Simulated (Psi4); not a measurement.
# CH2BCl2F (SMILES FB(Cl)CCl): SVWN5/6-31G(d) (spherical functions)

What is the vertical ionisation energy of CH2BCl2F at SVWN5/6-31G* (spherical functions)? 

The calculation is run with Psi4 1.11.

## Step 1: The molecule

The species is CH2BCl2F (7 atoms), meant as a singlet with charge 0. As SMILES, `FB(Cl)CCl`. Geometry: relaxed at PBE0-D4/def2-TZVP. This is one conformer, not always the lowest.

Bond lengths: F1–B2 1.315 Å, B2–Cl3 1.747 Å, B2–C4 1.569 Å, C4–Cl5 1.795 Å, C4–H6 1.089 Å, C4–H7 1.087 Å. Angles: F1–B2–Cl3 118.1°, F1–B2–C4 120.1°, Cl3–B2–C4 121.8°, B2–C4–Cl5 103.6°, B2–C4–H6 113.2°, B2–C4–H7 114.4°, Cl5–C4–H6 107.3°, Cl5–C4–H7 107.4°, H6–C4–H7 110.3°.

## Step 2: Energy and gradient at SVWN5/6-31G(d) (spherical functions)

Contents of ch2bcl2f.xyz:

```xyz
7
CH2BCl2F
F      1.449400    -0.768200     1.018700
B      0.354900    -0.746900     0.290100
Cl    -0.248500    -2.263700    -0.333500
C     -0.356700     0.616100    -0.021200
Cl     0.484700     1.203800    -1.493400
H     -0.209600     1.364300     0.756900
H     -1.413000     0.526600    -0.263300
```

Contents of job.py:

```python
import psi4

psi4.set_memory(2200000000)
psi4.set_num_threads(1)
psi4.core.set_output_file('psi4.out', False)

with open('ch2bcl2f.xyz') as f:
    atoms = ''.join(f.readlines()[2:])
geom = psi4.geometry('0 1\n' + atoms + 'symmetry c1')

options = {'basis': '6-31G*', 'reference': 'rks', 'puream': True, 'e_convergence': 1e-09, 'd_convergence': 1e-08, 'scf_type': 'pk', 'dft_radial_points': 99, 'dft_spherical_points': 590}
psi4.set_options(options)

result = psi4.gradient("scf", dft_functional={"name": "SVWN5", "x_functionals": {"LDA_X": {}}, "c_functionals": {"LDA_C_VWN": {}}}, molecule=geom)
print('gradient / Eh bohr^-1')
print(result.np.round(6))
```

Launch:

```console
$ python job.py
```

psi4.out:

```text
[...]
  Running in c1 symmetry.
[...]
  Nuclear repulsion =  251.699498113820709
[...]
  Multiplicity = 1
[...]
  Nalpha       = 28
  Nbeta        = 28
[...]
    Number of basis functions: 82
[...]
   @RKS iter   1: -1080.00305795320901    1.33669e-02   7.83429e-03 ADIIS/DIIS
[...]
   @RKS iter  12: -1080.21210461063470   -1.18234e-11   6.09754e-09 DIIS
[...]
    Orbital Energies [Eh]
    ---------------------
    Doubly Occupied:
       1A   -100.303589     2A   -100.301442     3A    -24.128871
       4A     -9.832238     5A     -9.149491     6A     -9.144787
       7A     -7.007322     8A     -7.006827     9A     -7.001736
      10A     -6.999249    11A     -6.994394    12A     -6.993769
      13A     -6.522795    14A     -1.126631    15A     -0.799403
      16A     -0.777333    17A     -0.623692    18A     -0.510877
      19A     -0.451238    20A     -0.442055    21A     -0.428041
      22A     -0.403543    23A     -0.393471    24A     -0.342105
      25A     -0.317627    26A     -0.299003    27A     -0.272190
      28A     -0.264406
[...]
  @RKS Final Energy: -1080.21210461063470
   => Energetics <=
    Nuclear Repulsion Energy =            251.6994981138207095
    One-Electron Energy =               -1996.5732061505505044
    Two-Electron Energy =                 737.6369318807923037
    DFT Exchange-Correlation Energy =     -72.9753284546971202
    Empirical Dispersion Energy =           0.0000000000000000
    VV10 Nonlocal Energy =                  0.0000000000000000
    Total Energy =                      -1080.2121046106346967
[...]
 Multipole Moments:
 ------------------------------------------------------------------------------------
     Multipole            Electronic (a.u.)      Nuclear  (a.u.)        Total (a.u.)
 ------------------------------------------------------------------------------------
 L = 1.  Multiply by 2.5417464519 to convert [e a0] to [Debye]
 Dipole X            :          2.4344104           -2.8937503           -0.4593399
 Dipole Y            :         -3.0976589            3.3574661            0.2598071
 Dipole Z            :          0.2525693            0.2293251            0.4818944
 Magnitude           :                                                    0.7146433
[...]
  -Total Gradient:
     Atom            X                  Y                   Z
    ------   -----------------  -----------------  -----------------
       1       -0.000656015558     0.000191834858    -0.000141812930
       2        0.000942011135    -0.002045852320     0.000613035034
       3       -0.000035231343    -0.000605307590     0.000156083480
       4       -0.007233809192     0.007096426230     0.003366445873
       5       -0.001647068760     0.000324314140     0.001667775386
       6       -0.000771824475    -0.005758566205    -0.006979413050
       7        0.009414857319     0.000822240825     0.001335284335
[...]
```

The script printed:

```text
gradient / Eh bohr^-1
[[-6.560e-04  1.920e-04 -1.420e-04]
 [ 9.420e-04 -2.046e-03  6.130e-04]
 [-3.500e-05 -6.050e-04  1.560e-04]
 [-7.234e-03  7.096e-03  3.366e-03]
 [-1.647e-03  3.240e-04  1.668e-03]
 [-7.720e-04 -5.759e-03 -6.979e-03]
 [ 9.415e-03  8.220e-04  1.335e-03]]
```

It took 28 s on 1 thread of Intel Xeon Platinum 8259CL at 2.50GHz (Skylake/Cascade Lake), shared host; peak memory 0.5 GiB.

## Step 3: The doublet cation: a single-point energy at USVWN5/6-31G(d) (spherical functions)

Contents of input.inp:

```
memory 2200 MB

molecule geom {
  1 2
  F
  B 1 R2
  Cl 2 R3 1 A3
  C 2 R4 1 A4 3 D4
  Cl 4 R5 2 A5 1 D5
  H 4 R6 2 A6 1 D6
  H 4 R7 6 A7 2 D7

  R2 = 1.315006
  R3 = 1.74747
  A3 = 118.10323
  R4 = 1.568774
  A4 = 120.10324
  D4 = -178.83371
  R5 = 1.794636
  A5 = 103.5702
  D5 = 86.72214
  R6 = 1.089441
  A6 = 113.18603
  D6 = -29.16073
  R7 = 1.087379
  A7 = 110.28616
  D7 = 129.6187
  symmetry c1
}

set {
  basis                6-31G*
  reference            uks
  puream               true
  e_convergence        1e-09
  d_convergence        1e-08
  scf_type             pk
  dft_radial_points    99
  dft_spherical_points 590
  maxiter              100
}

energy("scf", dft_functional={"name": "SVWN5", "x_functionals": {"LDA_X": {}}, "c_functionals": {"LDA_C_VWN": {}}})
print_variables()
```

Launch:

```console
$ psi4 -n 1 input.inp input.out
```

input.out:

```text
[...]
  Running in c1 symmetry.
[...]
  Nuclear repulsion =  251.699492855747621
[...]
  Multiplicity = 2
[...]
  Nalpha       = 28
  Nbeta        = 27
[...]
    Number of basis functions: 82
[...]
   @UKS iter   1: -1079.57941402997130    4.37011e-01   7.98702e-03 DIIS/ADIIS
[...]
   @UKS iter  17: -1079.82472185350571   -1.13687e-12   8.05795e-09 DIIS
[...]
   @S^2 Observed:                7.506999495E-01
[...]
    Orbital Energies [Eh]
    ---------------------
    Alpha Occupied:
       1A   -100.586235     2A   -100.550057     3A    -24.340884
       4A    -10.084226     5A     -9.427411     6A     -9.394248
       7A     -7.287645     8A     -7.284217     9A     -7.273076
      10A     -7.252407    11A     -7.247549    12A     -7.244024
      13A     -6.762760    14A     -1.335180    15A     -1.063701
      16A     -1.015992    17A     -0.875185    18A     -0.723499
      19A     -0.683299    20A     -0.673407    21A     -0.657028
      22A     -0.632145    23A     -0.623335    24A     -0.577652
      25A     -0.543885    26A     -0.533904    27A     -0.527893
      28A     -0.521664
    Alpha Virtual:
[...]
  @UKS Final Energy: -1079.82472185350571
   => Energetics <=
    Nuclear Repulsion Energy =            251.6994928557476214
    One-Electron Energy =               -1982.9596253399738544
    Two-Electron Energy =                 724.0350730285306327
    DFT Exchange-Correlation Energy =     -72.5996623978099933
    Empirical Dispersion Energy =           0.0000000000000000
    VV10 Nonlocal Energy =                  0.0000000000000000
    Total Energy =                      -1079.8247218535057073
[...]
 Multipole Moments:
 ------------------------------------------------------------------------------------
     Multipole            Electronic (a.u.)      Nuclear  (a.u.)        Total (a.u.)
 ------------------------------------------------------------------------------------
 L = 1.  Multiply by 2.5417464519 to convert [e a0] to [Debye]
 Dipole X            :         -1.0138777            1.3836114            0.3697337
 Dipole Y            :         -2.6279983            3.5111906            0.8831923
 Dipole Z            :         -1.6780889            2.3358347            0.6577458
 Magnitude           :                                                    1.1616201
[...]
```

It took 29 s on 1 thread of Intel Xeon Platinum 8259CL at 2.50GHz (Skylake/Cascade Lake), shared host; peak memory 0.5 GiB.

## Step 4: Outcome

At SVWN5/6-31G* (spherical functions):

| quantity | value |
| --- | --- |
| singlet CH2BCl2F: total energy | -1080.21210 Eh |
| singlet CH2BCl2F: dipole moment | 1.82 D |
| singlet CH2BCl2F: HOMO energy | -7.19 eV |
| singlet CH2BCl2F: LUMO energy | -2.34 eV |
| singlet CH2BCl2F: HOMO–LUMO gap | 4.85 eV |
| singlet CH2BCl2F: largest force on an atom | 0.549 eV/Å |
| doublet cation: total energy | -1079.82472 Eh |
| doublet cation: HOMO energy (highest over α and β) | -13.98 eV |
| doublet cation: LUMO energy (lowest over α and β) | -13.80 eV |
| doublet cation: ⟨S²⟩ | 0.751 |
| vertical ionisation energy (to the doublet cation) | 10.541 eV |

**Reading.** The vertical ionisation energy comes to 10.54 eV (243 kcal/mol). The largest force (singlet CH2BCl2F) is 0.55 eV/Å: the shape isn't a stationary point for this species at this level. The negative HOMO energy of the first species, 7.19 eV, lies 3.35 eV below that difference.
